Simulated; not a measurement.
# Hf3Ge: a trial structure relaxed

Aim: relax Hf3Ge from this start, ReO3 type (Pm-3m, No. 221), and see where it ends.

Method: DFT PBE, scalar-relativistic, plane waves, PAW.

1 further run of the same task is left out (it didn't finish).

### 1 The system as given

It takes space group Pm-3m (No. 221, cubic). Conventional cell: a = 4.506 Å, b = 4.506 Å, c = 4.506 Å, α = 90.00°, β = 90.00°, γ = 90.00°. Hf (site symmetry 4/mmm) is surrounded by 2 Ge at 2.25 Å. Around Ge (site symmetry m-3m) lie 6 Hf at 2.25 Å.

As a file:

```xyz
4
Lattice="4.5065 0.0000 0.0000 0.0000 4.5065 0.0000 0.0000 0.0000 4.5065" Properties=species:S:1:pos:R:3 pbc="T T T"
Hf    2.2532    0.0000    0.0000
Hf    0.0000    2.2532    0.0000
Hf    0.0000    0.0000    2.2532
Ge    0.0000    0.0000    0.0000
```

### 2 Probe: one point at the start

Contents of input.yaml:

```yaml
crystal:
  lattice:
    - [4.5064907655, 0.0, 0.0]
    - [0.0, 4.5064907655, 0.0]
    - [0.0, 0.0, 4.5064907655]
  atoms:
    - { symbol: Hf, position: [0.5, 0.0, 0.0] }
    - { symbol: Hf, position: [0.0, 0.5, 0.0] }
    - { symbol: Hf, position: [0.0, 0.0, 0.5] }
    - { symbol: Ge, position: [0.0, 0.0, 0.0] }
basis:
  ecutwfc: 420
kpoints:
  mp_grid: { grid: [4, 4, 4] }
hamiltonian:
  xc: pbe
scf:
  occupations: { method: gaussian, width: 0.1 }
  lower_state_search: "off"
output:
  forces: true
  stress: true
  eigenvalues: true
```

Launch:

```console
$ dft run input.yaml --threads 1 --pin off --max-ram 2560MiB --backend cpu --events-out ev --progress --plain --runs-dir out
```

The program printed, shortened:

```text
[...]
SCF converged after 9 iterations
Free energy (F): -51449.999015 eV
[...]
E sigma→0 (E₀):  -51449.977543 eV
Entropy (-TS):   -0.042943 eV (-10.736 meV/atom)
Fermi energy:    15.910561 eV
[...]
--- Forces (eV/Å), atoms counted from 1 ---
  atom   1  Hf     0.00000000    -0.00000000     0.00000000
  atom   2  Hf     0.00000000     0.00000000    -0.00000000
  atom   3  Hf     0.00000000     0.00000000     0.00000000
  atom   4  Ge    -0.00000000     0.00000000     0.00000000
[...]
--- Stress (GPa, compression-positive) ---
       45.456660      -0.000000       0.000000
       -0.000000      45.456660       0.000000
        0.000000       0.000000      45.456660
  P = ⅓ Tr σ = 45.4567 GPa (454.567 kbar)
--- Band table (eV; the first three rows and the last of 10) ---
[...]
```

It took 3.4 s on 1 thread of Arm Neoverse V2, shared host; peak memory 0.37 GiB.

The probe gives pressure 45.5 GPa, largest force 0.00 eV/Å, gap on this mesh none (metal). Stress or forces are large, so a loose relaxation on a coarse mesh comes first.

### 3 Rough relaxation on the coarse mesh

Changes to input.yaml since step 2:

```diff
@@ -23 +23,6 @@
   eigenvalues: true
+relax:
+  adjacent_minimum: "off"
+  f_tol: 0.04
+  max_steps: 70
+  cell: { stress_tol: 0.4 }
```

Launch:

```console
$ dft run input.yaml --threads 1 --pin off --max-ram 2560MiB --backend cpu --events-out ev --progress --plain --runs-dir out
```

The program printed:

```text
Warning: RAYON_NUM_THREADS=1 ignored (pool sized by the plan → 1); use --threads N
Engine: dft, aarch64-unknown-linux-gnu
Pseudopotentials: kind: paw
Pseudopotential: Hf, paw, valence charge 26, recommended cutoff 420 eV (normal), Hf.paw
Pseudopotential: Ge, paw, valence charge 14, recommended cutoff 420 eV (normal), Ge.paw
Functional definition: PBE
  parameter kappa = 0.804
  parameter beta = 0.06672455060314922
  exchange = pbe_x(kappa = kappa, mu = beta*pi^2/3)
  correlation = pbe_c(beta = beta)
Crystal: 4 atoms, lattice volume = 91.520 Å³
Basis set: ecut = 420 eV, 1791 PW (Γ), exchange–correlation on 64×64×64 points (8 copies of the dense FFT grid, shifted against one another)
Bands: 56, of which v1, the nominal top of the filled ones, is band 46 counted from 1 (45 counted from 0)
Symmetry: 48 space group operations
Space group: Pm-3m (ITA 221), of the structure as read, at distance tolerance 4.5e-5 Å
k-points: 10 of 64
Non-local potential: Hf, projectors of the file, l = 0: 3, l = 1: 2, l = 2: 2, l = 3: 3
Non-local potential: Ge, projectors of the file, l = 0: 2, l = 1: 2, l = 2: 3, l = 3: 1
PAW form: soft (Blöchl's): semilocal exchange-correlation on the pseudo side does not see the compensation charge
PAW one-centre angular grid: Hf, 590 points (default); XC on 64 Gauss nodes
PAW one-centre angular grid: Ge, 590 points (default); XC on 64 Gauss nodes
Initial density: superposition of atomic densities (neutral atoms: chi_scale 0, normalization atom), corrected by the library's trained network
Initial wavefunctions: pseudopotential atomic-orbital guess
Functional: x = pbe(κ = 0.804, μ = 0.2195149727645171), c = pbe(β = 0.06672455060314922)
SCF iter   1: F=—  HF=-51450.039415 eV  |F-HF|=—  |Δ(HF+E_count)|=         —  Δρ=8.22e-3  dr2=1.32e-1  ethr=1.77e-3  ⟨swp⟩=5.5  Hψ=1767  notcnv=0  defer=5
preconditioner: auto → LDOS  [metal: Δε(μ)=0.028 eV  Ē_g=18.276 eV  σ=0.100 eV  W_gap=0.15  n_scr=26 (ndim 8)  ℏωp=36.0 eV  f_vac=0.076  D(μ)=10.99/eV (n_scr^D=170)  β→1.0]
SCF iter   2: F=—  HF=-51450.003495 eV  |F-HF|=—  |Δ(HF+E_count)|=   3.59e-2  Δρ=4.68e-3  dr2=3.07e-2  ethr=1.43e-4  ⟨swp⟩=2.0  Hψ=1056  notcnv=0  defer=8
SCF iter   3: F=—  HF=-51450.002977 eV  |F-HF|=—  |Δ(HF+E_count)|=   5.19e-4  Δρ=2.69e-3  dr2=8.17e-3  ethr=3.34e-5  ⟨swp⟩=2.0  Hψ=911  notcnv=0  defer=8
SCF iter   4: F=—  HF=-51450.000449 eV  |F-HF|=—  |Δ(HF+E_count)|=   2.53e-3  Δρ=1.61e-3  dr2=3.96e-3  ethr=8.88e-6  ⟨swp⟩=2.6  Hψ=901  notcnv=0  defer=8
SCF iter   5: F=—  HF=-51449.998983 eV  |F-HF|=—  |Δ(HF+E_count)|=   1.47e-3  Δρ=5.20e-4  dr2=3.40e-4  ethr=4.31e-6  ⟨swp⟩=2.0  Hψ=871  notcnv=0  defer=8
SCF iter   6: F=—  HF=-51449.998917 eV  |F-HF|=—  |Δ(HF+E_count)|=   6.65e-5  Δρ=2.73e-4  dr2=6.88e-5  ethr=3.69e-7  ⟨swp⟩=2.0  Hψ=877  notcnv=0  defer=8
SCF iter   7: F=—  HF=-51449.999009 eV  |F-HF|=—  |Δ(HF+E_count)|=   9.24e-5  Δρ=1.19e-4  dr2=9.44e-6  ethr=7.48e-8  ⟨swp⟩=2.0  Hψ=994  notcnv=0  defer=8
SCF iter   8: F=—  HF=-51449.999014 eV  |F-HF|=—  |Δ(HF+E_count)|=   5.38e-6  Δρ=1.92e-5  dr2=3.01e-7  ethr=1.03e-8  ⟨swp⟩=2.0  Hψ=860  notcnv=0  defer=8
SCF iter   9: F=-51449.999015 eV  HF=-51449.999015 eV  |F-HF|=7.56e-9  |Δ(HF+E_count)|=   2.06e-7  Δρ=4.14e-6  dr2=9.21e-9  ethr=1.09e-10  ⟨swp⟩=10.1  Hψ=2689  notcnv=0
SCF 1 converged in 9 iterations: F = -51449.999015 eV  dr2 = 9.21e-9
relax step   1: F+E_penalty+E_count = -51449.99901451 eV  Δ(F+E_penalty+E_count) = +0.000e0 eV  max|allowed force component| = 2.163e-29 eV/Å  Δτ_max = 0.0000 Å  P = +45.457 GPa  Ω = 91.520 Å³  (9 SCF iters, dr2 threshold 1.00e-7 eV, accepted)
Crystal: 4 atoms, lattice volume = 105.568 Å³
Basis set: ecut = 420 eV, 2103 PW (Γ), exchange–correlation on 64×64×64 points (8 copies of the dense FFT grid, shifted against one another)
Initial density: handed on by an earlier stage of this run
Initial wavefunctions: those handed on with the density
iter 1 solved again at ethr=2.56e-4 eV; its pass at ethr=3.10e-3 eV (dr2=2.35e-1 eV) is discarded
SCF iter   1: F=—  HF=-51452.869302 eV  |F-HF|=—  |Δ(HF+E_count)|=         —  Δρ=9.48e-3  dr2=2.34e-1  ethr=2.56e-4  ⟨swp⟩=1.1  Hψ=2883  notcnv=0
preconditioner: auto → LDOS  [metal: Δε(μ)=0.035 eV  Ē_g=18.101 eV  σ=0.100 eV  W_gap=0.20  n_scr=32 (ndim 8)  ℏωp=33.5 eV  f_vac=0.103  D(μ)=9.75/eV (n_scr^D=122)  β→1.0]
SCF iter   2: F=—  HF=-51452.793552 eV  |F-HF|=—  |Δ(HF+E_count)|=   7.58e-2  Δρ=4.68e-3  dr2=3.64e-2  ethr=2.55e-4  ⟨swp⟩=2.0  Hψ=951  notcnv=0
SCF iter   3: F=—  HF=-51452.797838 eV  |F-HF|=—  |Δ(HF+E_count)|=   4.29e-3  Δρ=2.01e-3  dr2=7.65e-3  ethr=3.95e-5  ⟨swp⟩=2.0  Hψ=932  notcnv=0
SCF iter   4: F=—  HF=-51452.798017 eV  |F-HF|=—  |Δ(HF+E_count)|=   1.79e-4  Δρ=1.64e-3  dr2=2.77e-3  ethr=8.31e-6  ⟨swp⟩=2.0  Hψ=975  notcnv=0
SCF iter   5: F=—  HF=-51452.795594 eV  |F-HF|=—  |Δ(HF+E_count)|=   2.42e-3  Δρ=3.39e-4  dr2=1.02e-4  ethr=3.02e-6  ⟨swp⟩=2.0  Hψ=908  notcnv=0
SCF iter   6: F=—  HF=-51452.795698 eV  |F-HF|=—  |Δ(HF+E_count)|=   1.04e-4  Δρ=1.21e-4  dr2=9.21e-6  ethr=1.11e-7  ⟨swp⟩=2.0  Hψ=981  notcnv=0
SCF iter   7: F=—  HF=-51452.795691 eV  |F-HF|=—  |Δ(HF+E_count)|=   6.78e-6  Δρ=7.19e-5  dr2=4.96e-6  ethr=1.00e-8  ⟨swp⟩=2.0  Hψ=1011  notcnv=0
SCF iter   8: F=-51452.795692 eV  HF=-51452.795692 eV  |F-HF|=2.80e-7  |Δ(HF+E_count)|=   8.20e-7  Δρ=2.45e-5  dr2=3.84e-7  ethr=4.35e-10  ⟨swp⟩=5.8  Hψ=2939  notcnv=0
SCF 2 converged in 8 iterations: F = -51452.795692 eV  dr2 = 3.84e-7
relax step   2: F+E_penalty+E_count = -51452.79569224 eV  Δ(F+E_penalty+E_count) = -2.797e0 eV  max|allowed force component| = 2.419e-29 eV/Å  Δτ_max = 0.0000 Å  P = +20.378 GPa  Ω = 105.568 Å³  energy of the carried Pulay correction = -5.248e-3 eV  (8 SCF iters, dr2 threshold 4.00e-7 eV, accepted)
Crystal: 4 atoms, lattice volume = 120.544 Å³
Basis set: ecut = 420 eV, 2373 PW (Γ), exchange–correlation on 64×64×64 points (8 copies of the dense FFT grid, shifted against one another)
iter 1 solved again at ethr=2.35e-4 eV; its pass at ethr=3.10e-3 eV (dr2=2.17e-1 eV) is discarded
SCF iter   1: F=—  HF=-51453.966905 eV  |F-HF|=—  |Δ(HF+E_count)|=         —  Δρ=7.98e-3  dr2=2.16e-1  ethr=2.35e-4  ⟨swp⟩=1.0  Hψ=2846  notcnv=0
preconditioner: auto → LDOS  [metal: Δε(μ)=0.071 eV  Ē_g=17.955 eV  σ=0.100 eV  W_gap=0.37  n_scr=32 (ndim 8)  ℏωp=31.4 eV  f_vac=0.112  D(μ)=9.37/eV (n_scr^D=92)  β→1.0]
SCF iter   2: F=—  HF=-51453.905184 eV  |F-HF|=—  |Δ(HF+E_count)|=   6.17e-2  Δρ=3.90e-3  dr2=3.53e-2  ethr=2.34e-4  ⟨swp⟩=2.0  Hψ=695  notcnv=0
SCF iter   3: F=—  HF=-51453.905503 eV  |F-HF|=—  |Δ(HF+E_count)|=   3.19e-4  Δρ=1.81e-3  dr2=7.84e-3  ethr=3.84e-5  ⟨swp⟩=2.0  Hψ=942  notcnv=0
SCF iter   4: F=—  HF=-51453.902920 eV  |F-HF|=—  |Δ(HF+E_count)|=   2.58e-3  Δρ=1.23e-3  dr2=2.64e-3  ethr=8.52e-6  ⟨swp⟩=2.0  Hψ=1015  notcnv=0
SCF iter   5: F=—  HF=-51453.901327 eV  |F-HF|=—  |Δ(HF+E_count)|=   1.59e-3  Δρ=3.19e-4  dr2=1.72e-4  ethr=2.87e-6  ⟨swp⟩=2.0  Hψ=1023  notcnv=0
SCF iter   6: F=—  HF=-51453.901178 eV  |F-HF|=—  |Δ(HF+E_count)|=   1.49e-4  Δρ=1.25e-4  dr2=1.55e-5  ethr=1.87e-7  ⟨swp⟩=2.0  Hψ=906  notcnv=0
SCF iter   7: F=—  HF=-51453.901180 eV  |F-HF|=—  |Δ(HF+E_count)|=   1.83e-6  Δρ=5.01e-5  dr2=3.14e-6  ethr=1.68e-8  ⟨swp⟩=2.0  Hψ=1002  notcnv=0
SCF iter   8: F=-51453.901181 eV  HF=-51453.901181 eV  |F-HF|=2.33e-7  |Δ(HF+E_count)|=   5.34e-7  Δρ=1.55e-5  dr2=2.42e-7  ethr=4.35e-10  ⟨swp⟩=5.2  Hψ=2624  notcnv=0
SCF 3 converged in 8 iterations: F = -51453.901181 eV  dr2 = 2.42e-7
relax step   3: F+E_penalty+E_count = -51453.90118094 eV  Δ(F+E_penalty+E_count) = -1.105e0 eV  max|allowed force component| = 9.992e-30 eV/Å  Δτ_max = 0.0000 Å  P = +4.817 GPa  Ω = 120.544 Å³  energy of the carried Pulay correction = -1.008e-2 eV  (8 SCF iters, dr2 threshold 4.00e-7 eV, accepted)
[... 13 lines left out ...]
relax step   4: F+E_penalty+E_count = -51453.99501682 eV  Δ(F+E_penalty+E_count) = -9.384e-2 eV  max|allowed force component| = 1.599e-29 eV/Å  Δτ_max = 0.0000 Å  P = -0.750 GPa  Ω = 128.552 Å³  energy of the carried Pulay correction = -1.240e-2 eV  (8 SCF iters, dr2 threshold 4.00e-7 eV, accepted)
[... 9 lines left out ...]
relax step   5: F+E_penalty+E_count = -51453.99816441 eV  Δ(F+E_penalty+E_count) = -3.148e-3 eV  max|allowed force component| = 7.687e-30 eV/Å  Δτ_max = 0.0000 Å  P = +0.029 GPa  Ω = 127.314 Å³  energy of the carried Pulay correction = -1.206e-2 eV  (5 SCF iters, dr2 threshold 4.00e-7 eV, accepted)
[... 14 lines left out ...]
relax step   6: F+E_penalty+E_count = -51454.04573440 eV  Δ(F+E_penalty+E_count) = -4.757e-2 eV  max|allowed force component| = 4.100e-30 eV/Å  Δτ_max = 0.0000 Å  P = +0.754 GPa  Ω = 127.314 Å³  stress off target by 7.54e-1 GPa  SCF on the basis re-selected at this cell (its energy is not comparable with the rows above)  (9 SCF iters)
[... 11 lines left out ...]
relax step   7: F+E_penalty+E_count = -51454.04867815 eV  Δ(F+E_penalty+E_count) = -2.944e-3 eV  max|allowed force component| = 1.299e-28 eV/Å  Δτ_max = 0.0000 Å  P = +0.098 GPa  Ω = 128.506 Å³  energy of the carried Pulay correction = -2.084e-4 eV  (6 SCF iters, dr2 threshold 4.00e-7 eV, accepted)
iter 1 solved again at ethr=3.55e-8 eV; its pass at ethr=3.10e-3 eV (dr2=3.26e-5 eV) is discarded
SCF iter   1: F=—  HF=-51454.048239 eV  |F-HF|=—  |Δ(HF+E_count)|=         —  Δρ=1.48e-4  dr2=6.95e-7  ethr=3.55e-8  ⟨swp⟩=4.0  Hψ=3350  notcnv=0
preconditioner: auto → LDOS  [metal: Δε(μ)=0.019 eV  Ē_g=17.950 eV  σ=0.100 eV  W_gap=0.11  n_scr=32 (ndim 8)  ℏωp=30.4 eV  f_vac=0.116  D(μ)=10.44/eV (n_scr^D=122)  β→1.0]
SCF iter   2: F=—  HF=-51454.048848 eV  |F-HF|=—  |Δ(HF+E_count)|=   6.08e-4  Δρ=1.47e-5  dr2=2.05e-7  ethr=7.55e-10  ⟨swp⟩=3.0  Hψ=1056  notcnv=0
SCF iter   3: F=—  HF=-51454.048847 eV  |F-HF|=—  |Δ(HF+E_count)|=   3.31e-7  Δρ=7.49e-6  dr2=7.40e-8  ethr=2.23e-10  ⟨swp⟩=3.0  Hψ=1130  notcnv=0
SCF iter   4: F=—  HF=-51454.048847 eV  |F-HF|=—  |Δ(HF+E_count)|=   6.88e-8  Δρ=1.72e-6  dr2=8.22e-9  ethr=8.04e-11  ⟨swp⟩=2.0  Hψ=1023  notcnv=0
SCF iter   5: F=-51454.048847 eV  HF=-51454.048847 eV  |F-HF|=5.53e-10  |Δ(HF+E_count)|=  8.88e-10  Δρ=5.96e-7  dr2=7.48e-10  ethr=2.78e-12  ⟨swp⟩=5.8  Hψ=2331  notcnv=0
SCF 8 converged in 5 iterations: F = -51454.048847 eV  dr2 = 7.48e-10
relax step   8: F+E_penalty+E_count = -51454.04884726 eV  Δ(F+E_penalty+E_count) = -1.691e-4 eV  max|allowed force component| = 4.234e-29 eV/Å  Δτ_max = 0.0000 Å  P = +0.097 GPa  Ω = 128.506 Å³  stress off target by 9.65e-2 GPa  SCF on the basis re-selected at this cell (its energy is not comparable with the rows above)  (5 SCF iters)
basis re-selected at this cell: Δ(F+E_penalty+E_count) = -1.691e-4 eV, ΔP = -0.002 GPa vs the last step (what re-selecting the basis moved, of the pressure what is left beyond the Pulay correction that the steps carried, after the strain that the cell walked since its last selection, with what the two solves' SCF thresholds leave and, on support functions, any second-order correction that the steps lacked; it is no measure of the basis error at this ecutwfc). This SCF's stress stands 9.65e-2 GPa from its target on what of the cell is left free (relax.cell.stress_tol is 4.00e-1 GPa) and its largest allowed force component is 4.23e-29 eV/Å (relax.f_tol is 4.00e-2 eV/Å): within both
SCF converged after 5 iterations
Free energy (F): -51454.048847 eV
Harris-Foulkes:  -51454.048847 eV  (|F-HF|=5.53e-10)
Internal energy: -51453.996638 eV  (E = F + TS)
E sigma→0 (E₀):  -51454.022743 eV
Entropy (-TS):   -0.052209 eV (-13.052 meV/atom)
Fermi energy:    10.663320 eV
--- Per-component energies (eV) ---
  E_band       = -769.488573
  E_kinetic    = 1372.795790
  E_local      = -24204.544390  (includes V_loc(G=0)·N_el)
  E_nonlocal   = -3315.615492
  E_hartree    = 11133.512233
  E_xc         = -969.267841
  E_vxc        = -854.605196  (∫ρ·V_xc dr)
  E_paw        = -22797.958087  (= ΣΔE_a)
  E_vpaw       = 3965.452518  (= ΣTr[D̂ρ^β])
  E_aug_tail   = 0.000334  (compensation charges beyond the density's cutoff)
  E_ewald      = -12672.919185
  E_smearing   = -0.052209  (= −TS)
  E_closure    = 0.000000  (closes the sum)
  Σ components = -51454.048847   (vs F -51454.048847, Δ=0.00e0)
--- Forces (eV/Å), atoms counted from 1 ---
  atom   1  Hf    -0.00000000    -0.00000000    -0.00000000
  atom   2  Hf     0.00000000     0.00000000     0.00000000
  atom   3  Hf     0.00000000     0.00000000    -0.00000000
  atom   4  Ge    -0.00000000    -0.00000000     0.00000000
  max |Σ_I F_I| component: 6.63e-29 eV/Å
--- Stress (GPa, compression-positive) ---
        0.096512      -0.000000       0.000000
       -0.000000       0.096512      -0.000000
        0.000000      -0.000000       0.096512
  P = ⅓ Tr σ = 0.0965 GPa (0.965 kbar)
--- Band table (eV; the first three rows and the last of 10) ---
  k-point 0: bands = ["-51.9921", "-51.9805", "-51.9805", "-20.7031", "-20.7031", "-20.7031", "-20.6316", "-20.6316", "-20.6316", "-20.5089", "-20.5089", "-20.5089", "-13.2030", "-13.2030", "-13.1190", "-13.1190", "-13.1190", "-2.0372", "-2.0372", "-2.0372", "-2.0317", "-2.0317", "-2.0317", "-1.9530", "-1.9423", "-1.9423", "-1.9423", "-1.9348", "-1.9348", "-1.9118", "-1.9118", "-1.9118", "-1.8945", "-1.8945", "-1.8945", "-1.8944", "-1.8944", "-1.8944", "0.2935", "7.5724", "9.6069", "9.6069", "9.6069", "9.6536", "9.6536", "9.6536", "9.7096", "9.7096", "12.9254", "12.9254", "12.9254", "12.9891", "12.9891", "14.6482", "14.9221", "14.9221"]
  k-point 1: bands = ["-51.9906", "-51.9819", "-51.9805", "-20.6909", "-20.6909", "-20.6865", "-20.6357", "-20.6357", "-20.6322", "-20.5418", "-20.5177", "-20.5177", "-13.2030", "-13.1779", "-13.1190", "-13.1171", "-13.1171", "-2.0374", "-2.0363", "-2.0363", "-2.0324", "-2.0324", "-2.0317", "-1.9507", "-1.9421", "-1.9421", "-1.9420", "-1.9372", "-1.9348", "-1.9116", "-1.9092", "-1.9092", "-1.9012", "-1.8961", "-1.8961", "-1.8952", "-1.8944", "-1.8944", "0.6219", "7.3771", "8.3377", "9.0141", "9.0141", "9.7096", "10.0859", "10.1787", "10.2242", "10.2242", "12.4962", "12.6639", "12.8977", "12.8977", "13.0158", "13.7636", "14.7349", "14.7349"]
  k-point 2: bands = ["-51.9882", "-51.9842", "-51.9805", "-20.6736", "-20.6736", "-20.6565", "-20.6442", "-20.6442", "-20.6329", "-20.5881", "-20.5272", "-20.5272", "-13.2030", "-13.1530", "-13.1190", "-13.1153", "-13.1153", "-2.0375", "-2.0343", "-2.0343", "-2.0343", "-2.0343", "-2.0318", "-1.9471", "-1.9420", "-1.9420", "-1.9417", "-1.9410", "-1.9348", "-1.9099", "-1.9086", "-1.9056", "-1.9056", "-1.8989", "-1.8989", "-1.8960", "-1.8944", "-1.8944", "1.0283", "6.3522", "8.7659", "8.7659", "8.8063", "9.7502", "9.8272", "10.4301", "10.4301", "11.0706", "11.7986", "12.3838", "12.3994", "12.9155", "12.9155", "13.0581", "14.5788", "14.5788"]
  k-point 9: bands = ["-51.9842", "-51.9842", "-51.9842", "-20.7457", "-20.7105", "-20.7105", "-20.7105", "-20.5795", "-20.5795", "-20.5795", "-20.5072", "-20.5072", "-13.1255", "-13.1255", "-13.1116", "-13.1116", "-13.1116", "-2.0378", "-2.0378", "-2.0378", "-2.0312", "-2.0312", "-2.0312", "-1.9493", "-1.9493", "-1.9465", "-1.9414", "-1.9414", "-1.9414", "-1.9251", "-1.9097", "-1.9097", "-1.9097", "-1.8872", "-1.8872", "-1.8872", "-1.8835", "-1.8835", "2.8100", "5.8971", "5.8971", "5.8971", "9.8034", "11.4002", "11.4002", "11.4002", "11.4613", "11.4613", "11.4613", "11.4864", "11.4864", "11.4864", "13.4812", "13.4812", "14.5542", "14.5542"]
--- Relaxed structure (6 steps of the walk, 6 accepted, 2 SCFs on fresh bases) ---
  F+E_penalty+E_count = -51454.04884726 eV   max|allowed force component| = 4.234e-29 eV/Å   (the final SCF, on the basis selected at the relaxed cell)
  cell:  # Å, volume = 128.5057 Å³
    - [5.04631259357795, -6.614365652754913e-33, -1.2197556314452495e-33]
    - [-4.560040378741863e-33, 5.04631259357795, 0.0]
    - [-3.274080905458301e-33, 0.0, 5.04631259357795]
  atoms:
    - { symbol: Hf, position: [0.49999999999999994, -1.8780820301253875e-37, -1.7389648427354594e-37] }
    - { symbol: Hf, position: [9.529527338364967e-37, 0.49999999999999994, 4.869101559478639e-38] }
    - { symbol: Hf, position: [2.8519023422179528e-37, -1.8780820304166232e-37, 0.49999999999999994] }
    - { symbol: Ge, position: [1.481598046028725e-36, -2.9910195295883655e-37, -3.4779296856657936e-38] }
```

Run time: 33 s. Hardware: 1 thread of Arm Neoverse V2, shared host; peak memory 0.41 GiB.

The steps of the relaxation:

| step | E - E(step 1) (eV/cell) | largest force component (eV/Å) | pressure (GPa) | volume (Å³) |
| --- | --- | --- | --- | --- |
| 1 | 0.0000 | 0.0000 | 45.46 | 91.52 |
| 2 | -2.7967 | 0.0000 | 20.38 | 105.57 |
| 3 | -3.9022 | 0.0000 | 4.82 | 120.54 |
| 4 | -3.9960 | 0.0000 | -0.75 | 128.55 |
| 5 | -3.9991 | 0.0000 | 0.03 | 127.31 |
| 6 | -4.0467 | 0.0000 | 0.75 | 127.31 |
| 7 | -4.0497 | 0.0000 | 0.10 | 128.51 |
| 8 | -4.0498 | 0.0000 | 0.10 | 128.51 |

Step 1 is the start. Steps 6, 8 each repeat the geometry before them on a plane-wave basis chosen anew, so the energy can jump there without any move.

|  | before | after | change |
| --- | --- | --- | --- |
| a (Å) | 4.506 | 5.046 | +12.0 % |
| b (Å) | 4.506 | 5.046 | +12.0 % |
| c (Å) | 4.506 | 5.046 | +12.0 % |
| volume (Å³/atom) | 22.88 | 32.13 | +40.4 % |
| shortest distance (Å) | 2.253 | 2.523 | +12.0 % |
| space group (0.01 Å) | Pm-3m | Pm-3m | same |

The run keeps the 48 symmetry operations of the start, so it could not have lowered the symmetry.

(Continued in part 2 of 3.)
